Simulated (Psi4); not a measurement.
# CAM-B3LYP/def2-TZVPD (core potential, sweep point 4) run of BiH3 (SMILES [H][Bi]([H])[H])

What is the vertical singlet–triplet gap of BiH3 at CAM-B3LYP/def2-TZVPD (core potential, sweep point 4)? 

The results are computed with Psi4 1.11.

4 further runs of the same task are left out: 4 set aside as unsound or not needed.

## Step 1: The molecule

BiH3: 4 atoms, total charge 0, spin state singlet. SMILES: `[H][Bi]([H])[H]`. The shape comes from GFN2-xTB, which is rough for such elements, and wasn't checked as a minimum.

Bond lengths: Bi1–H2 1.772 Å, Bi1–H3 1.770 Å, Bi1–H4 1.770 Å. Angles: H2–Bi1–H3 88.7°, H2–Bi1–H4 88.4°, H3–Bi1–H4 88.7°.

## Step 2: A single-point energy at CAM-B3LYP/def2-TZVPD (core potential, sweep point 4)

Input file job.inp:

```
memory 1.6 GB

molecule {
  0 1
  Bi    -0.01215094     0.01347375     1.48322714
  H      2.70138239    -0.05960196    -0.47651334
  H     -1.30415669     2.36113720    -0.51850305
  H     -1.38505587    -2.31502789    -0.48822964
  units au
  symmetry c1
}

set {
  basis def2-TZVPD
  puream true
  scf_type pk
  dft_radial_points 50
  dft_spherical_points 194
}

energy('cam-b3lyp')
print_variables()
```

Run with:

```console
$ psi4 job.inp job.out -n 1
```

job.out:

```text
[...]
    !!!  WARNING: ECP capability is in beta. Please check occupations closely.  !!!
[...]
  Running in c1 symmetry.
[...]
  Nuclear repulsion =   21.262378630010137
[...]
  Multiplicity = 1
[...]
  Nalpha       = 13
  Nbeta        = 13
[...]
    Number of basis functions: 83
[...]
   @RKS iter   1:  -216.11950391025505   -1.51016e+00   8.73518e-03 ADIIS/DIIS
[...]
   @RKS iter   7:  -216.37362627887967   -1.06210e-07   7.40845e-07 DIIS
[...]
    Orbital Energies [Eh]
    ---------------------
    Doubly Occupied:
       1A     -6.045797     2A     -3.778676     3A     -3.778667
       4A     -3.774328     5A     -1.129938     6A     -1.129917
       7A     -1.123695     8A     -1.123688     9A     -1.120251
      10A     -0.695223    11A     -0.382030    12A     -0.381451
      13A     -0.332131
[...]
  @RKS Final Energy:  -216.37362627887967
   => Energetics <=
    Nuclear Repulsion Energy =             21.2623786300101365
    One-Electron Energy =                -417.1643479167042869
    Two-Electron Energy =                 192.4495501617161324
    DFT Exchange-Correlation Energy =     -12.9212071539016424
    Empirical Dispersion Energy =           0.0000000000000000
    VV10 Nonlocal Energy =                  0.0000000000000000
    Total Energy =                       -216.3736262788796694
[...]
 Multipole Moments:
 ------------------------------------------------------------------------------------
     Multipole            Electronic (a.u.)      Nuclear  (a.u.)        Total (a.u.)
 ------------------------------------------------------------------------------------
 L = 1.  Multiply by 2.5417464519 to convert [e a0] to [Debye]
 Dipole X            :         -0.0474625            0.0426129           -0.0048496
 Dipole Y            :          0.0521826           -0.0472502            0.0049324
 Dipole Z            :          5.6418124           -5.1996240            0.4421884
 Magnitude           :                                                    0.4422425
[...]
```

It took 2.5 s on 1 thread of AMD EPYC 9R45 (Zen 5), shared host; peak memory 0.42 GiB.

## Step 3: The triplet, same level

Input file bih3.in:

```
memory 1600 MB

molecule geom {
  0 3
  Bi    -0.01215094     0.01347375     1.48322714
  H      2.70138239    -0.05960196    -0.47651334
  H     -1.30415669     2.36113720    -0.51850305
  H     -1.38505587    -2.31502789    -0.48822964
  units bohr
  symmetry c1
}

set globals {
  basis def2-TZVPD
  reference uks
  puream true
  scf_type pk
  dft_radial_points 50
  dft_spherical_points 194
  maxiter 150
}

result, w = energy("cam-b3lyp", return_wfn=True)
```

Run with:

```console
$ psi4 -i bih3.in -o bih3.out -n 1
```

bih3.out:

```text
[...]
    !!!  WARNING: ECP capability is in beta. Please check occupations closely.  !!!
[...]
  Running in c1 symmetry.
[...]
  Nuclear repulsion =   21.262378630010137
[...]
  Multiplicity = 3
[...]
  Nalpha       = 14
  Nbeta        = 12
[...]
    Number of basis functions: 83
[...]
   @UKS iter   1:  -215.93392628934302   -1.32458e+00   8.30605e-03 DIIS/ADIIS
[...]
   @UKS iter  15:  -216.16966776604389    6.73575e-08   7.62376e-07 DIIS
[...]
   @S^2 Observed:                2.009844325E+00
[...]
    Orbital Energies [Eh]
    ---------------------
    Alpha Occupied:
       1A     -6.082722     2A     -3.820391     3A     -3.814127
       4A     -3.808162     5A     -1.171218     6A     -1.167987
       7A     -1.166508     8A     -1.155912     9A     -1.155465
      10A     -0.735710    11A     -0.427394    12A     -0.419768
      13A     -0.389490    14A     -0.136129
    Alpha Virtual:
      15A     -0.002208    16A      0.001368    17A      0.084571
      18A      0.087118    19A      0.089137    20A      0.104987
      21A      0.106182    22A      0.109136    23A      0.137117
      24A      0.150420    25A      0.157706    26A      0.231725
[...]
  @UKS Final Energy:  -216.16966776604389
   => Energetics <=
    Nuclear Repulsion Energy =             21.2623786300101365
    One-Electron Energy =                -416.1579927404862929
    Two-Electron Energy =                 191.6274470797939102
    DFT Exchange-Correlation Energy =     -12.9015007353616245
    Empirical Dispersion Energy =           0.0000000000000000
    VV10 Nonlocal Energy =                  0.0000000000000000
    Total Energy =                       -216.1696677660438866
[...]
 Multipole Moments:
 ------------------------------------------------------------------------------------
     Multipole            Electronic (a.u.)      Nuclear  (a.u.)        Total (a.u.)
 ------------------------------------------------------------------------------------
 L = 1.  Multiply by 2.5417464519 to convert [e a0] to [Debye]
 Dipole X            :         -0.0002080            0.0426129            0.0424050
 Dipole Y            :          0.1523313           -0.0472502            0.1050811
 Dipole Z            :          5.4062982           -5.1996240            0.2066742
 Magnitude           :                                                    0.2356998
[...]
```

Wall time 4.5 s (1 thread of AMD EPYC 9R45 (Zen 5), shared host); peak memory 0.42 GiB.

## Step 4: Results

At CAM-B3LYP/def2-TZVPD (core potential, sweep point 4):

```
                                        quantity          value
                           singlet: total energy  -216.37363 Eh
                          singlet: dipole moment         1.12 D
                            singlet: HOMO energy       -9.04 eV
                            singlet: LUMO energy        0.33 eV
                          singlet: HOMO–LUMO gap        9.37 eV
                           triplet: total energy  -216.16967 Eh
                          triplet: dipole moment         0.60 D
     triplet: HOMO energy (highest over α and β)       -3.70 eV
                                   triplet: ⟨S²⟩          2.010
vertical energy of the triplet above the singlet       5.550 eV
```

What this shows: At this shape the triplet lies 5.55 eV (535 kJ/mol) above the singlet.
